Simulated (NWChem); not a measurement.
System meant: C₃H₇O, doublet; SMILES C[C](C)O

NWChem input:

```
start job
memory heap 200 mb stack 900 mb global 1100 mb
geometry units angstroms noautoz
  C     -0.588764    -1.339973     0.026045
  C      0.039893    -0.012850    -0.189478
  C     -0.730095     1.248904    -0.013880
  O      1.362269     0.008990     0.160044
  H     -0.757395    -1.554401     1.103009
  H     -1.563611    -1.402815    -0.479338
  H      0.059331    -2.141070    -0.361533
  H     -0.207769     2.111136    -0.465888
  H     -0.897448     1.498790     1.056744
  H     -1.718942     1.179431    -0.490465
  H      1.699706     0.902974     0.039180
end
basis spherical
  C library def2-svp
  O library def2-svp
  H library def2-svp
end
dft
  odft
  mult 2
  xc pbe0
  iterations 4
  mulliken
end
task dft energy
```

End of the output:

```
     --------------------------
     Expectation value of S2:
     --------------------------
      <S2> =      0.7535 (Exact =     0.7500)

 center of mass
 --------------
 x =   0.10449240 y =  -0.02268449 z =  -0.01628803

 moments of inertia (a.u.)
 ------------------
         221.702474207393           0.000000000009           0.000000000000
           0.000000000009         192.428572763712           0.000000000003
           0.000000000000           0.000000000003         387.146132490847

     Multipole analysis of the density
     ---------------------------------

     L   x y z        total         alpha         beta         nuclear
     -   - - -        -----         -----         ----         -------
     0   0 0 0     -0.000000    -17.000000    -16.000000     33.000000

     1   1 0 0     -0.135847     -0.146075      0.010228     -0.000000
     1   0 1 0      0.546156      0.275686      0.270470     -0.000000
     1   0 0 1      0.010347      0.219894     -0.209547     -0.000000

     2   2 0 0    -18.550991    -63.755951    -61.866203    107.071164
     2   1 1 0      2.102124     -0.043238     -0.084999      2.230362
     2   1 0 1     -0.208434      0.516503      0.089074     -0.814011
     2   0 2 0    -17.962204    -77.842687    -75.752623    135.633106
     2   0 1 1     -0.106431     -0.017492      0.020011     -0.108950
     2   0 0 2    -20.003463    -17.676735    -14.687890     12.361162

 ------------------------------------------------------------------------
 dft energy failed                                                                                  0
 ------------------------------------------------------------------------
 ------------------------------------------------------------------------
  current input line :
    28: task dft energy
 ------------------------------------------------------------------------
 ------------------------------------------------------------------------
 This type of error is most commonly associated with calculations not reaching convergence criteria
 ------------------------------------------------------------------------
 For more information see the NWChem manual at https://nwchemgit.github.io

0:dft energy failed:Received an Error in Communication
```

Task: Find the fault in this run and fix the input.

Result: Convergence was not reached. Cause: the SCF was allowed too few iterations. This input runs:
```
start job
memory heap 200 mb stack 900 mb global 1100 mb
geometry units angstroms noautoz
  C     -0.588764    -1.339973     0.026045
  C      0.039893    -0.012850    -0.189478
  C     -0.730095     1.248904    -0.013880
  O      1.362269     0.008990     0.160044
  H     -0.757395    -1.554401     1.103009
  H     -1.563611    -1.402815    -0.479338
  H      0.059331    -2.141070    -0.361533
  H     -0.207769     2.111136    -0.465888
  H     -0.897448     1.498790     1.056744
  H     -1.718942     1.179431    -0.490465
  H      1.699706     0.902974     0.039180
end
basis spherical
  * library def2-svp
end
dft
  odft
  mult 2
  xc pbe0
  iterations 150
  mulliken
end
task dft energy
```
It converges to -193.33502 Ha (PBE0/def2-SVP, spin-unrestricted).
